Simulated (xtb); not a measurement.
# CH7BN2Si (SMILES CN1BN[SiH2]1) at GFN2-xTB

What is the adiabatic electron affinity of CH7BN2Si at GFN2-xTB? 

Program for the calculation: xtb 6.7.1.

1 further run of the same task is left out (set aside as unsound or not needed).

### Step 1. Starting point

The species is CH7BN2Si (12 atoms), meant as a singlet with charge 0. SMILES: `CN1BN[SiH2]1`. Geometry: a rough force-field guess. The run starts from this shape.

Bond lengths: C1–N2 1.423 Å, N2–B3 1.574 Å, B3–N4 1.660 Å, N2–Si5 1.734 Å, N4–Si5 1.768 Å, C1–H6 1.171 Å, C1–H7 1.074 Å, C1–H8 1.146 Å, B3–H9 1.148 Å, N4–H10 1.074 Å, Si5–H11 1.513 Å, Si5–H12 1.461 Å. Some angles: C1–N2–B3 110.5°, C1–N2–Si5 109.6°, B3–N2–Si5 94.5°, N2–B3–N4 91.9°, B3–N4–Si5 90.4°, N2–Si5–N4 83.2°, N2–C1–H6 108.9°, N2–C1–H7 113.4°, N2–C1–H8 112.4°, N2–B3–H9 137.9°.

### Step 2. A structure relaxation at GFN2-xTB

Input file struc.sdf:

```

     RDKit          3D

 12 12  0  0  0  0  0  0  0  0999 V2000
   -1.4253   -0.3936   -0.0256 C   0  0  0  0  0  0  0  0  0  0  0  0
   -0.1671   -0.4842   -0.6845 N   0  0  0  0  0  0  0  0  0  0  0  0
    0.3548    0.9479   -1.0773 B   0  0  0  0  0  0  0  0  0  0  0  0
    1.6473    0.8196   -0.0433 N   0  0  0  0  0  0  0  0  0  0  0  0
    1.0814   -0.7694    0.4851 Si  0  0  0  0  0  4  0  0  0  0  0  0
   -2.2314   -0.0331   -0.7946 H   0  0  0  0  0  0  0  0  0  0  0  0
   -1.7633   -1.3290    0.3788 H   0  0  0  0  0  0  0  0  0  0  0  0
   -1.4393    0.4224    0.7786 H   0  0  0  0  0  0  0  0  0  0  0  0
    0.0232    1.8224   -1.7433 H   0  0  0  0  0  0  0  0  0  0  0  0
    1.3846    1.4848    0.7584 H   0  0  0  0  0  0  0  0  0  0  0  0
    0.5739   -0.7422    1.9103 H   0  0  0  0  0  0  0  0  0  0  0  0
    2.0382   -1.8009    0.0915 H   0  0  0  0  0  0  0  0  0  0  0  0
  2  1  1  0
  3  2  1  0
  4  3  1  0
  5  4  1  0
  5  2  1  0
  6  1  1  0
  7  1  1  0
  8  1  1  0
  9  3  1  0
 10  4  1  0
 11  5  1  0
 12  5  1  0
M  END
$$$$
```

Launch:

```sh
$ xtb --json --opt --chrg 0 -u 0 -- struc.sdf > xtb.out 2> xtb.err
```

Log:

```text
* xtb version 6.7.1
[...]
          :  # basis functions                  33          :
[...]
          :  # electrons                        28          :
[...]
          :  Hamiltonian                  GFN2-xTB          :
[...]
          :  net charge                          0          :
          :  unpaired electrons                  0          :
[...]
   *** convergence criteria satisfied after 14 iterations ***
[...]
   *** GEOMETRY OPTIMIZATION CONVERGED AFTER 25 ITERATIONS ***
[...]
   *** convergence criteria satisfied after 3 iterations ***
[...]
         ::                     SUMMARY                     ::
         :::::::::::::::::::::::::::::::::::::::::::::::::::::
         :: total energy             -14.584368768908 Eh    ::
         :: gradient norm              0.000538244423 Eh/a0 ::
         :: HOMO-LUMO gap              3.983221015178 eV    ::
         ::.................................................::
         :: SCC energy               -14.756380966373 Eh    ::
         :: -> isotropic ES            0.057890329077 Eh    ::
         :: -> anisotropic ES          0.009220138990 Eh    ::
         :: -> anisotropic XC          0.005905830408 Eh    ::
         :: -> dispersion             -0.007284377850 Eh    ::
         :: repulsion energy           0.172012197465 Eh    ::
         :: add. restraining           0.000000000000 Eh    ::
         :: total charge               0.000000000000 e     ::
         :::::::::::::::::::::::::::::::::::::::::::::::::::::
[...]
        14        2.0000           -0.3417523              -9.2996 (HOMO)
        15                         -0.1953716              -5.3163 (LUMO)
[...]
     #   Z          covCN         q      C6AA      α(0)
     1   6 C        3.687    -0.020    21.133     6.581
     2   7 N        2.617    -0.327    28.419     7.917
     3   5 B        3.295     0.287    17.016     6.879
     4   7 N        2.570    -0.398    30.349     8.182
     5  14 Si       4.158     0.525    96.053    18.740
     6   1 H        0.924     0.034     2.535     2.490
     7   1 H        0.924     0.022     2.705     2.572
     8   1 H        0.924     0.022     2.701     2.570
     9   1 H        0.941    -0.113     6.036     3.841
    10   1 H        0.861     0.129     1.551     1.951
    11   1 H        0.919    -0.080     4.901     3.462
    12   1 H        0.919    -0.081     4.929     3.472
[...]
molecular dipole:
                 x           y           z       tot (Debye)
 q only:        0.224      -0.406       0.343
   full:        0.213      -0.382       0.337       1.404
molecular quadrupole (traceless):
[...]
          | TOTAL ENERGY              -14.584368768908 Eh   |
          | GRADIENT NORM               0.000538244423 Eh/α |
          | HOMO-LUMO GAP               3.983221015178 eV   |
           -------------------------------------------------
[...]
```

Standard error:

```text
normal termination of xtb
```

Wall time 0.13 s (1 thread of Intel Xeon 6975P-C (Granite Rapids), shared host).

The path in brief:

```
step  energy from the first frame kept (eV)
   0                                 0.0000
   1                                -0.8398
   2                                -1.2622
   3                                -1.4565
   4                                -1.6432
   5                                -1.8270
   6                                -2.0086
   7                                -1.9960
   8                                -2.1553
   9                                -2.1997
  10                                -2.2475
  11                                -2.2617
  12                                -2.2694
  13                                -2.2717
  14                                -2.2735
  15                                -2.2750
  16                                -2.2770
  17                                -2.2787
  18                                -2.2803
  19                                -2.2820
  20                                -2.2829
  21                                -2.2837
  22                                -2.2843
  23                                -2.2845
  24                                -2.2846
```

After the run. Bond lengths: C1–N2 1.434 Å, N2–B3 1.429 Å, B3–N4 1.438 Å, N2–Si5 1.753 Å, N4–Si5 1.740 Å, C1–H6 1.092 Å, C1–H7 1.092 Å, C1–H8 1.097 Å, B3–H9 1.164 Å, N4–H10 1.002 Å, Si5–H11 1.460 Å, Si5–H12 1.460 Å. Some angles: C1–N2–B3 133.8°, C1–N2–Si5 134.5°, B3–N2–Si5 91.6°, N2–B3–N4 99.2°, B3–N4–Si5 91.8°, N2–Si5–N4 77.4°, N2–C1–H6 110.4°, N2–C1–H7 110.4°, N2–C1–H8 111.6°, N2–B3–H9 130.5°.

### Step 3. The doublet anion: an optimisation with harmonic vibrations at GFN2-xTB

Input file detailed.inp:

```
$opt
   hessian=lindh
$end
```

Input file in.coord:

```
$coord angs
    -1.6994600    -0.4857100    -0.1682800  C
    -0.3391600    -0.0352800    -0.1098900  N
     0.3516900     1.0975900    -0.6413300  B
     1.6567300     0.8512100    -0.0891600  N
     1.1055100    -0.5922100     0.7115800  Si
    -2.1555000    -0.1974300    -1.1179300  H
    -1.7442400    -1.5733800    -0.0770100  H
    -2.3027300    -0.0540500     0.6404600  H
    -0.0260200     1.9599100    -1.3259900  H
     2.5295100     1.3398000    -0.1540500  H
     1.0621100    -0.5162100     2.1694200  H
     1.6385700    -1.8495400     0.1962900  H
$end
```

Launch:

```sh
$ xtb in.coord --chrg -1 --uhf 1 --gfn 2 --ohess vtight -I detailed.inp > out.txt 2> xtb.err
```

Log, shortened:

```text
* xtb version 6.7.1
[...]
          :  # basis functions                  33          :
[...]
          :  # electrons                        29          :
[...]
          :  Hamiltonian                  GFN2-xTB          :
[...]
          :  net charge                         -1          :
          :  unpaired electrons                  1          :
[...]
   *** convergence criteria satisfied after 15 iterations ***
[...]
   *** GEOMETRY OPTIMIZATION CONVERGED AFTER 33 ITERATIONS ***
[...]
   *** convergence criteria satisfied after 3 iterations ***
[...]
         ::                     SUMMARY                     ::
         :::::::::::::::::::::::::::::::::::::::::::::::::::::
         :: total energy             -14.690986579468 Eh    ::
         :: gradient norm              0.000056269075 Eh/a0 ::
         :: HOMO-LUMO gap              2.682345922442 eV    ::
         ::.................................................::
         :: SCC energy               -14.840447221174 Eh    ::
         :: -> isotropic ES            0.174527737877 Eh    ::
         :: -> anisotropic ES          0.009287711043 Eh    ::
         :: -> anisotropic XC          0.004171066816 Eh    ::
         :: -> dispersion             -0.009903600285 Eh    ::
         :: repulsion energy           0.149460641705 Eh    ::
         :: add. restraining           0.000000000000 Eh    ::
         :: total charge              -1.000000000000 e     ::
         :::::::::::::::::::::::::::::::::::::::::::::::::::::
[...]
        15        1.0000           -0.0352470              -0.9591 (HOMO)
        16                          0.0633278               1.7232 (LUMO)
[...]
molecular dipole:
                 x           y           z       tot (Debye)
 q only:       -0.651      -0.289      -0.301
   full:       -1.423       0.470      -0.446       3.976
molecular quadrupole (traceless):
[...]
          | TOTAL ENERGY              -14.690986579489 Eh   |
          | TOTAL ENTHALPY            -14.602245804628 Eh   |
          | TOTAL FREE ENERGY         -14.640238354680 Eh   |
          | GRADIENT NORM               0.000056167130 Eh/α |
[...]
```

Standard error:

```text
normal termination of xtb
```

Wall time 0.36 s (1 thread of Intel Xeon 6975P-C (Granite Rapids), shared host).

### Step 4. Results

Level: GFN2-xTB.

| quantity | value |
| --- | --- |
| run 1, GFN2-xTB: total energy at the end | -14.58437 Eh |
| run 1, GFN2-xTB: dipole moment | 1.40 D |
| run 1, GFN2-xTB: HOMO energy | -9.30 eV |
| run 1, GFN2-xTB: LUMO energy | -5.32 eV |
| run 1, GFN2-xTB: HOMO–LUMO gap | 3.98 eV |
| run 1, GFN2-xTB: dispersion energy | -19.13 kJ/mol |
| run 1, GFN2-xTB: mean polarisability (D4 model) | 68.7 bohr³ |
| doublet anion: total energy at the end | -14.69099 Eh |
| doublet anion: HOMO energy (partly filled) | -0.96 eV |
| doublet anion: LUMO energy | 1.72 eV |
| doublet anion: dispersion energy | -26.00 kJ/mol |
| doublet anion: mean polarisability (D4 model) | 78.7 bohr³ |
| doublet anion: lowest harmonic wavenumber | 106 cm⁻¹ |
| doublet anion: highest harmonic wavenumber | 3339 cm⁻¹ |
| doublet anion: zero-point energy | 212.0 kJ/mol |
| adiabatic electron affinity (to the doublet anion, no zero-point term) | 2.901 eV |

In words: xTB total energies overstate such differences by several eV unless an empirical shift is taken off; none is applied here. The adiabatic electron affinity (to the doublet anion, no zero-point term) is 2.90 eV (67 kcal/mol). The optimisation (run 1, GFN2-xTB) took 25 steps and changed the energy by -2.285 eV. Mulliken charges (run 1, GFN2-xTB) run from -0.40 on N4 to +0.53 on Si5. All 30 modes (doublet anion) are real, so the shape is a minimum at this level. Mulliken charges (doublet anion) run from -0.47 on N4 to +0.33 on Si5.
